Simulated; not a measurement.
# Spin polarisation of the 5f shell in Fm

How much does Fm gain by aligning the spins in its 5f shell? The moment is raised step by step from zero.

Method: non-relativistic Kohn-Sham, r2SCAN, spin-polarised, spherical densities, point nucleus. Code: a radial shooting solver on a logarithmic mesh, Libxc functionals.

## Step 1: Starting point

```
element       : fermium (Z = 100)
charge        : 0
electrons     : 100
configuration : [Rn] 5f(up 6, down 6) 7s2
```

In the logs a row gives level, spin channel, occupation and eigenvalue; Etot, Ekin, Encl (electron-nucleus), Eh (Hartree) and Exc are energies, all in hartree; err is the last residual, it the number of iterations.

A shell typed twice in an input gives spin up, then spin down.

## Step 2: No moment

The run's settings:

```text
Z 100
configuration [Rn] 5f6 5f6 7s2
relativity non-relativistic
functional r2scan,r2scan
spin polarised
nucleus point
```

Standard output:

```text
1s      1   1.0000       -4393.72391287
2s      1   1.0000        -776.14944265
2p      1   3.0000        -752.80800822
3s      1   1.0000        -201.21355256
3p      1   3.0000        -189.60982786
3d      1   5.0000        -167.95277846
4s      1   1.0000         -53.03503082
4p      1   3.0000         -47.48846628
4d      1   5.0000         -37.12169706
4f      1   7.0000         -22.67762118
5s      1   1.0000         -11.58130877
5p      1   3.0000          -9.30985013
5d      1   5.0000          -5.27674507
5f      1   6.0000          -0.52864132
6s      1   1.0000          -1.49194602
6p      1   3.0000          -0.87880105
7s      1   1.0000          -0.12501084
1s      2   1.0000       -4393.72391287
2s      2   1.0000        -776.14944265
2p      2   3.0000        -752.80800822
3s      2   1.0000        -201.21355256
3p      2   3.0000        -189.60982786
3d      2   5.0000        -167.95277846
4s      2   1.0000         -53.03503082
4p      2   3.0000         -47.48846628
4d      2   5.0000         -37.12169706
4f      2   7.0000         -22.67762118
5s      2   1.0000         -11.58130877
5p      2   3.0000          -9.30985013
5d      2   5.0000          -5.27674507
5f      2   6.0000          -0.52864132
6s      2   1.0000          -1.49194602
6p      2   3.0000          -0.87880105
7s      2   1.0000          -0.12501084
Etot -31288.16046870374
Ekin 31282.34003162034
Encl -74258.2655927717
Eh 12188.190493557866
Exc -500.42540111024607
err 1.742952615741846e-06
it 12
```

Highest occupied level: 7s at -3.402 eV.

From the orbitals of this run (lengths in bohr):

```csv
level,occupation,energy (eV),<r>,outermost maximum (interpolated),90 % within,nodes
4f,14,-617.09,0.3004,0.248,0.459,0
5s,2,-315.14,0.6630,0.632,0.932,4
5p,6,-253.33,0.6862,0.647,0.972,3
5d,10,-143.59,0.7483,0.683,1.08,2
6s,2,-40.598,1.525,1.37,2.18,5
6p,6,-23.913,1.725,1.50,2.50,4
5f,12,-14.385,1.022,0.791,1.62,1
7s,2,-3.402,4.696,4.03,6.86,6
```

The radial density on a logarithmic grid:

```csv
r (bohr),4πr²ρ (e/bohr)
0.000695,3.819
0.00113,9.286
0.00186,21.66
0.00303,45.53
0.00497,83.51
0.00810,120.7
0.0133,128.7
0.0217,123.5
0.0353,170.6
0.0579,178.8
0.0944,175.3
0.155,155.2
0.253,142.7
0.415,66.22
0.676,52.18
1.10,20.56
1.81,7.184
2.94,1.036
4.83,0.4899
7.88,0.07421
```

## Step 3: moment 0.5 in 5f

The run's settings:

```text
Z 100
configuration [Rn] 5f6.25 5f5.75 7s2
relativity non-relativistic
functional r2scan,r2scan
spin polarised
nucleus point
```

Standard output:

```text
1s      1   1.0000       -4393.72381550
2s      1   1.0000        -776.14941936
2p      1   3.0000        -752.80796013
3s      1   1.0000        -201.21626440
3p      1   3.0000        -189.61225592
3d      1   5.0000        -167.95444071
4s      1   1.0000         -53.03530681
4p      1   3.0000         -47.48888221
4d      1   5.0000         -37.12248832
4f      1   7.0000         -22.67938794
5s      1   1.0000         -11.58880600
5p      1   3.0000          -9.31763479
5d      1   5.0000          -5.28498542
5f      1   6.2500          -0.53629602
6s      1   1.0000          -1.49587495
6p      1   3.0000          -0.88159657
7s      1   1.0000          -0.12533065
1s      2   1.0000       -4393.72380603
2s      2   1.0000        -776.14925295
2p      2   3.0000        -752.80784472
3s      2   1.0000        -201.21062458
3p      2   3.0000        -189.60718325
3d      2   5.0000        -167.95089894
4s      2   1.0000         -53.03455752
4p      2   3.0000         -47.48785273
4d      2   5.0000         -37.12070709
4f      2   7.0000         -22.67565176
5s      2   1.0000         -11.57359347
5p      2   3.0000          -9.30184574
5d      2   5.0000          -5.26828521
5f      2   5.7500          -0.52081011
6s      2   1.0000          -1.48795106
6p      2   3.0000          -0.87596854
7s      2   1.0000          -0.12468965
Etot -31288.162404423354
Ekin 31282.34214317067
Encl -74258.2756622704
Eh 12188.198725039301
Exc -500.4276103629146
err 1.7500431695319843e-06
it 12
```

E − E(step 2, no moment) = -0.053 eV. The top filled level is 7s down, -3.393 eV.

## Step 4: moment 1 in 5f

The run's settings:

```text
Z 100
configuration [Rn] 5f6.5 5f5.5 7s2
relativity non-relativistic
functional r2scan,r2scan
spin polarised
nucleus point
```

Standard output:

```text
1s      1   1.0000       -4393.72351365
2s      1   1.0000        -776.14918281
2p      1   3.0000        -752.80770017
3s      1   1.0000        -201.21875933
3p      1   3.0000        -189.61446673
3d      1   5.0000        -167.95588512
4s      1   1.0000         -53.03538519
4p      1   3.0000         -47.48910020
4d      1   5.0000         -37.12308046
4f      1   7.0000         -22.68095147
5s      1   1.0000         -11.59608464
5p      1   3.0000          -9.32519940
5d      1   5.0000          -5.29300643
5f      1   6.5000          -0.54377517
6s      1   1.0000          -1.49973856
6p      1   3.0000          -0.88435593
7s      1   1.0000          -0.12564935
1s      2   1.0000       -4393.72349473
2s      2   1.0000        -776.14885007
2p      2   3.0000        -752.80746942
3s      2   1.0000        -201.20748072
3p      2   3.0000        -189.60432231
3d      2   5.0000        -167.94880225
4s      2   1.0000         -53.03388670
4p      2   3.0000         -47.48704139
4d      2   5.0000         -37.11951829
4f      2   7.0000         -22.67347973
5s      2   1.0000         -11.56566013
5p      2   3.0000          -9.29362148
5d      2   5.0000          -5.25960516
5f      2   5.5000          -0.51280100
6s      2   1.0000          -1.48388907
6p      2   3.0000          -0.87309787
7s      2   1.0000          -0.12436679
Etot -31288.168211875756
Ekin 31282.3484743351
Encl -74258.30587561593
Eh 12188.223427635121
Exc -500.434238230048
err 2.0272556301169924e-06
it 12
```

E − E(step 2, no moment) = -0.211 eV. The top filled level is 7s down, -3.384 eV.

## Step 5: moment 1.5 in 5f

The run's settings:

```text
Z 100
configuration [Rn] 5f6.75 5f5.25 7s2
relativity non-relativistic
functional r2scan,r2scan
spin polarised
nucleus point
```

Standard output:

```text
1s      1   1.0000       -4393.72300657
2s      1   1.0000        -776.14873224
2p      1   3.0000        -752.80722759
3s      1   1.0000        -201.22103614
3p      1   3.0000        -189.61645911
3d      1   5.0000        -167.95711065
4s      1   1.0000         -53.03526517
4p      1   3.0000         -47.48911943
4d      1   5.0000         -37.12347261
4f      1   7.0000         -22.68231073
5s      1   1.0000         -11.60314373
5p      1   3.0000          -9.33254316
5d      1   5.0000          -5.30080783
5f      1   6.7500          -0.55107929
6s      1   1.0000          -1.50353736
6p      1   3.0000          -0.88707974
7s      1   1.0000          -0.12596714
1s      2   1.0000       -4393.72297821
2s      2   1.0000        -776.14823335
2p      2   3.0000        -752.80688165
3s      2   1.0000        -201.20412078
3p      2   3.0000        -189.60124479
3d      2   5.0000        -167.94648800
4s      2   1.0000         -53.03301769
4p      2   3.0000         -47.48603160
4d      2   5.0000         -37.11813008
4f      2   7.0000         -22.67110467
5s      2   1.0000         -11.55750830
5p      2   3.0000          -9.28517673
5d      2   5.0000          -5.25070381
5f      2   5.2500          -0.50461216
6s      2   1.0000          -1.47975887
6p      2   3.0000          -0.87018762
7s      2   1.0000          -0.12404197
Etot -31288.17789193892
Ekin 31282.359013716145
Encl -74258.3562436954
Eh 12188.264623022524
Exc -500.4452849821937
err 3.1791427616997362e-06
it 12
```

Energy against step 2 (no moment): -0.474 eV. 7s down is the highest filled level (-3.375 eV).

## Step 6: moment 2 in 5f

The run's settings:

```text
Z 100
configuration [Rn] 5f7 5f5 7s2
relativity non-relativistic
functional r2scan,r2scan
spin polarised
nucleus point
```

Standard output:

```text
1s      1   1.0000       -4393.72229295
2s      1   1.0000        -776.14806624
2p      1   3.0000        -752.80654101
3s      1   1.0000        -201.22309300
3p      1   3.0000        -189.61823129
3d      1   5.0000        -167.95811563
4s      1   1.0000         -53.03494541
4p      1   3.0000         -47.48893854
4d      1   5.0000         -37.12366331
4f      1   7.0000         -22.68346410
5s      1   1.0000         -11.60998173
5p      1   3.0000          -9.33966471
5d      1   5.0000          -5.30838877
5f      1   7.0000          -0.55820835
6s      1   1.0000          -1.50727155
6p      1   3.0000          -0.88976825
7s      1   1.0000          -0.12628418
1s      2   1.0000       -4393.72225519
2s      2   1.0000        -776.14740147
2p      2   3.0000        -752.80608007
3s      2   1.0000        -201.20054396
3p      2   3.0000        -189.59794985
3d      2   5.0000        -167.94395522
4s      2   1.0000         -53.03194921
4p      2   3.0000         -47.48482213
4d      2   5.0000         -37.11654128
4f      2   7.0000         -22.66852558
5s      2   1.0000         -11.54913701
5p      2   3.0000          -9.27651034
5d      2   5.0000          -5.24157952
5f      2   5.0000          -0.49624133
6s      2   1.0000          -1.47555899
6p      2   3.0000          -0.86723601
7s      2   1.0000          -0.12371483
Etot -31288.191446066117
Ekin 31282.373735276335
Encl -74258.42676341749
Eh 12188.322332823427
Exc -500.46075074838865
err 6.402723537707193e-06
it 12
```

Energy against step 2 (no moment): -0.843 eV. 7s down is the highest filled level (-3.366 eV).

## Step 7: Results

```csv
moment (μB),E − E(0) (eV),ε(5f up) (eV),ε(5f down) (eV),splitting (eV)
0,0.000,-14.385,-14.385,0.000
0.5,-0.053,-14.593,-14.172,0.421
1,-0.211,-14.797,-13.954,0.843
1.5,-0.474,-14.996,-13.731,1.264
2,-0.843,-15.190,-13.503,1.686
```

What this shows: At a moment of 2 μB the energy has fallen by 0.84 eV and the 5f levels split by 1.69 eV, 0.843 eV per μB. The Stoner form E = −I m²/4 would give I = 0.843 eV. The energy falls at every step.

Run times: 5 timed runs behind this took 0.38 to 0.41 s of wall time each (median 0.39 s), on one thread (processor not recorded).
